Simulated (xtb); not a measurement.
# C3H8BSi− (SMILES C#C[BH2-]C[SiH3]) at GFN1-xTB, part 2 of 2

xtb 6.7.1. Earlier steps stand in the parts before.

## (3) The distorted shape, same level

struc.xyz reads:

```xyz
13

C     -2.60363     2.12935     0.71774
C     -1.85623     1.18791     0.64892
B     -0.87292    -0.03171     0.55052
C     -0.00232     0.13889    -0.87331
Si     1.24447    -1.20921    -1.20210
H     -3.26783     2.95261     0.77669
H     -0.11585    -0.02589     1.51040
H     -1.51386    -1.07289     0.53049
H     -0.70169     0.18825    -1.71772
H      0.51675     1.10614    -0.86335
H      2.00410    -1.03608    -2.47838
H      0.67349    -2.56333    -1.33980
H      2.63765    -1.35642     0.10907
```

Command:

```console
$ xtb struc.xyz --json --gfn1 --chrg -1 -u 0 --grad > xtb.out
```

Standard output:

```text
* xtb version 6.7.1
   ID    Z sym.   atoms
    1    6 C      1, 2, 4
    2    5 B      3
    3   14 Si     5
    4    1 H      6-13

           -------------------------------------------------
          |                Calculation Setup                |
           -------------------------------------------------

          program call               : xtb struc.xyz --json --gfn1 --chrg -1 -u 0 --grad
          coordinate file            : struc.xyz
          omp threads                :                     1

molecular fragmentation (1/2 indicates fragments):
1111111111112
# atoms in fragment 1/2:    12     1
 fragment masses (1/2) :       81.98        1.01
CMA distance (Bohr)    :   6.354
constraining FC (au)   :  0.0500
########################################################################
[WARNING] Please study the warnings concerning your input carefully
-1- prog_main_parseArguments: The use of '--gfn1' is discouraged, please use '--gfn 1' next time
########################################################################

           -------------------------------------------------
          |                 G F N 1 - x T B                 |
           -------------------------------------------------

      * Hamiltonian:
        H0-scaling (s, p, d)           1.850000    2.250000    2.000000
        zeta-weighting                 0.000000
      * Dispersion:
        s8                             2.400000
        a1                             0.630000
        a2                             5.000000
        s9                             0.000000
      * Repulsion:
        kExp                           1.500000
        rExp                           1.000000
      * Coulomb:
        alpha                          2.000000
        third order                    atomic
        anisotropic                    false
      * Halogen bond correction:
        rad-scale                      1.300000
        damping                        0.440000

          ...................................................
          :                      SETUP                      :
          :.................................................:
          :  # basis functions                  42          :
          :  # atomic orbitals                  41          :
          :  # shells                           27          :
          :  # electrons                        28          :
          :  # halogen bonds                     0          :
          :  max. iterations                   250          :
          :  Hamiltonian                  GFN1-xTB          :
          :  restarted?                      false          :
          :  GBSA solvation                  false          :
          :  PC potential                    false          :
          :  electronic temp.          300.0000000     K    :
          :  accuracy                    1.0000000          :
          :  -> integral cutoff          0.2500000E+02      :
          :  -> integral neglect         0.1000000E-07      :
          :  -> SCF convergence          0.1000000E-05 Eh   :
          :  -> wf. convergence          0.2000000E-04 e    :
          :  Broyden damping             0.4000000          :
          :  net charge                         -1          :
          :  unpaired electrons                  0          :
          ...................................................

 iter      E             dE          RMSdq      gap      omega  full diag
   1    -14.2316566 -0.142317E+02  0.863E+00    4.21       0.0  T
   2    -14.2625311 -0.308745E-01  0.515E+00    4.72       1.0  T
   3    -14.2619502  0.580889E-03  0.766E-01    4.57       1.0  T
   4    -14.2644851 -0.253487E-02  0.147E-01    4.74       1.0  T
   5    -14.2646406 -0.155461E-03  0.356E-02    4.74       1.0  T
   6    -14.2646447 -0.414618E-05  0.602E-03    4.73       4.6  T
   7    -14.2646449 -0.153823E-06  0.129E-03    4.73      21.6  T
   8    -14.2646449 -0.649406E-08  0.243E-04    4.73     114.4  T
   9    -14.2646449 -0.185796E-09  0.787E-05    4.73     352.5  T
  10    -14.2646449 -0.468248E-11  0.190E-05    4.73    1462.3  T

   *** convergence criteria satisfied after 10 iterations ***

         #    Occupation            Energy/Eh            Energy/eV
      -------------------------------------------------------------
         1        2.0000           -0.4639991             -12.6261
       ...           ...                  ...                  ...
         8        2.0000           -0.3028763              -8.2417
         9        2.0000           -0.2893960              -7.8749
        10        2.0000           -0.2737441              -7.4490
        11        2.0000           -0.2714412              -7.3863
        12        2.0000           -0.2485352              -6.7630
        13        2.0000           -0.2341735              -6.3722
        14        2.0000           -0.2230719              -6.0701 (HOMO)
        15                         -0.0491866              -1.3384 (LUMO)
        16                         -0.0285689              -0.7774
        17                         -0.0103182              -0.2808
        18                          0.0063910               0.1739
        19                          0.0080862               0.2200
       ...                                ...                  ...
        41                          1.5749648              42.8570
      -------------------------------------------------------------
                  HL-Gap            0.1738853 Eh            4.7317 eV
             Fermi-level           -0.1361292 Eh           -3.7043 eV

 SCC (total)                   0 d,  0 h,  0 min,  0.008 sec
 SCC setup                      ...        0 min,  0.000 sec (  0.772%)
 Dispersion                     ...        0 min,  0.000 sec (  0.425%)
 classical contributions        ...        0 min,  0.000 sec (  0.175%)
 integral evaluation            ...        0 min,  0.002 sec ( 23.997%)
 iterations                     ...        0 min,  0.002 sec ( 25.514%)
 molecular gradient             ...        0 min,  0.004 sec ( 47.014%)
 printout                       ...        0 min,  0.000 sec (  2.026%)

         :::::::::::::::::::::::::::::::::::::::::::::::::::::
         ::                     SUMMARY                     ::
         :::::::::::::::::::::::::::::::::::::::::::::::::::::
         :: total energy             -14.039935688198 Eh    ::
         :: gradient norm              0.076317632544 Eh/a0 ::
         :: HOMO-LUMO gap              4.731660503758 eV    ::
         ::.................................................::
         :: SCC energy               -14.264644875211 Eh    ::
         :: -> electrostatic           0.097654436536 Eh    ::
         :: repulsion energy           0.229449032494 Eh    ::
         :: dispersion energy         -0.004739845481 Eh    ::
         :: halogen bond corr.         0.000000000000 Eh    ::
         :: add. restraining           0.000000000000 Eh    ::
         :: total charge              -1.000000000000 e     ::
         :::::::::::::::::::::::::::::::::::::::::::::::::::::

           -------------------------------------------------
          |                Property Printout                |
           -------------------------------------------------

    * Orbital Energies and Occupations

         #    Occupation            Energy/Eh            Energy/eV
      -------------------------------------------------------------
         1        2.0000           -0.4639991             -12.6261
         2        2.0000           -0.4290822             -11.6759
         3        2.0000           -0.4177811             -11.3684
         4        2.0000           -0.3868588             -10.5270
         5        2.0000           -0.3594967              -9.7824
         6        2.0000           -0.3423911              -9.3169
         7        2.0000           -0.3200749              -8.7097
         8        2.0000           -0.3028763              -8.2417
         9        2.0000           -0.2893960              -7.8749
        10        2.0000           -0.2737441              -7.4490
        11        2.0000           -0.2714412              -7.3863
        12        2.0000           -0.2485352              -6.7630
        13        2.0000           -0.2341735              -6.3722
        14        2.0000           -0.2230719              -6.0701 (HOMO)
        15                         -0.0491866              -1.3384 (LUMO)
        16                         -0.0285689              -0.7774
        17                         -0.0103182              -0.2808
        18                          0.0063910               0.1739
        19                          0.0080862               0.2200
        20                          0.0729800               1.9859
        21                          0.0741295               2.0172
        22                          0.0752053               2.0464
        23                          0.0833537               2.2682
        24                          0.0879167               2.3923
        25                          0.1009813               2.7478
       ...                                ...                  ...
        41                          1.5749648              42.8570
      -------------------------------------------------------------
                  HL-Gap            0.1738853 Eh            4.7317 eV
             Fermi-level           -0.1361292 Eh           -3.7043 eV

  Mulliken/CM5 charges         n(s)   n(p)   n(d)
     1C    -0.22731 -0.27621   1.081  3.146  0.000
     2C    -0.07941 -0.02680   1.203  2.876  0.000
     3B    -0.04161 -0.35523   0.887  2.154  0.000
     4C    -0.16349 -0.17907   1.035  3.129  0.000
     5Si    0.13441 -0.10285   1.308  1.990  0.567
     6H    -0.00675  0.04756   1.007  0.000  0.000
     7H    -0.14314 -0.04459   1.143  0.000  0.000
     8H    -0.14691 -0.04843   1.147  0.000  0.000
     9H     0.02013  0.08178   0.980  0.000  0.000
    10H     0.01967  0.08129   0.980  0.000  0.000
    11H    -0.11343 -0.03520   1.113  0.000  0.000
    12H    -0.08970 -0.00741   1.090  0.000  0.000
    13H    -0.16246 -0.13484   1.162  0.000  0.000

Wiberg/Mayer (AO) data.
largest (>0.10) Wiberg bond orders for each atom

 ---------------------------------------------------------------------------
     #   Z sym  total        # sym  WBO       # sym  WBO       # sym  WBO
 ---------------------------------------------------------------------------
     1   6 C    3.964 --     2 C    2.885     6 H    0.984
     2   6 C    3.907 --     1 C    2.885     3 B    0.971
     3   5 B    3.735 --     2 C    0.971     7 H    0.915     8 H    0.914
                             4 C    0.809
     4   6 C    3.939 --     5 Si   1.200    10 H    0.917     9 H    0.912
                             3 B    0.809
     5  14 Si   4.262 --     4 C    1.200    12 H    0.939    11 H    0.935
                            13 H    0.904
     6   1 H    1.000 --     1 C    0.984
     7   1 H    0.984 --     3 B    0.915
     8   1 H    0.982 --     3 B    0.914
     9   1 H    1.010 --     4 C    0.912
    10   1 H    1.011 --     4 C    0.917
    11   1 H    0.989 --     5 Si   0.935
    12   1 H    0.993 --     5 Si   0.939
    13   1 H    0.970 --     5 Si   0.904
 ---------------------------------------------------------------------------

Topologies differ in total number of bonds
Writing topology from bond orders to xtbtopo.mol

 dipole moment from electron density (au)
     X       Y       Z
   0.8120   0.2075  -0.8223  total (Debye):    2.984

           -------------------------------------------------
          | TOTAL ENERGY              -14.039935688198 Eh   |
          | GRADIENT NORM               0.076317632544 Eh/α |
          | HOMO-LUMO GAP               4.731660503758 eV   |
           -------------------------------------------------

------------------------------------------------------------------------
------------------------------------------------------------------------
 total:
 * wall-time:     0 d,  0 h,  0 min,  0.013 sec
 *  cpu-time:     0 d,  0 h,  0 min,  0.013 sec
 * ratio c/w:     1.000 speedup
 SCF:
 * wall-time:     0 d,  0 h,  0 min,  0.008 sec
 *  cpu-time:     0 d,  0 h,  0 min,  0.008 sec
 * ratio c/w:     1.000 speedup
```

Standard error:

```text
normal termination of xtb
```

Wall time 0.03 s (1 thread of Intel Xeon 6975P-C (Granite Rapids), shared host).

## (4) Results

What follows sums up all 2 parts.

At GFN1-xTB:

| quantity | value |
| --- | --- |
| first shape: total energy | -14.07545 Eh |
| first shape: HOMO energy | -6.06 eV |
| first shape: LUMO energy | -0.83 eV |
| first shape: HOMO–LUMO gap | 5.23 eV |
| first shape: dispersion energy | -11.63 kJ/mol |
| first shape: largest force on an atom | 0.679 eV/Å |
| distorted shape: total energy | -14.03994 Eh |
| distorted shape: HOMO energy | -6.07 eV |
| distorted shape: LUMO energy | -1.34 eV |
| distorted shape: HOMO–LUMO gap | 4.73 eV |
| distorted shape: dispersion energy | -12.44 kJ/mol |
| distorted shape: largest force on an atom | 2.965 eV/Å |
| energy change with the Si5–H13 bond stretched from 1.476 to 1.919 Å | 0.967 eV |

What this shows: With the Si5–H13 bond stretched from 1.476 to 1.919 Å the energy rises by 0.97 eV (93.3 kJ/mol). The first shape isn't relaxed at this level, so the change isn't measured from a minimum. The largest force (first shape) is 0.68 eV/Å: the shape isn't a stationary point for this species at this level. Mulliken charges (distorted shape) run from -0.23 on C1 to +0.13 on Si5.
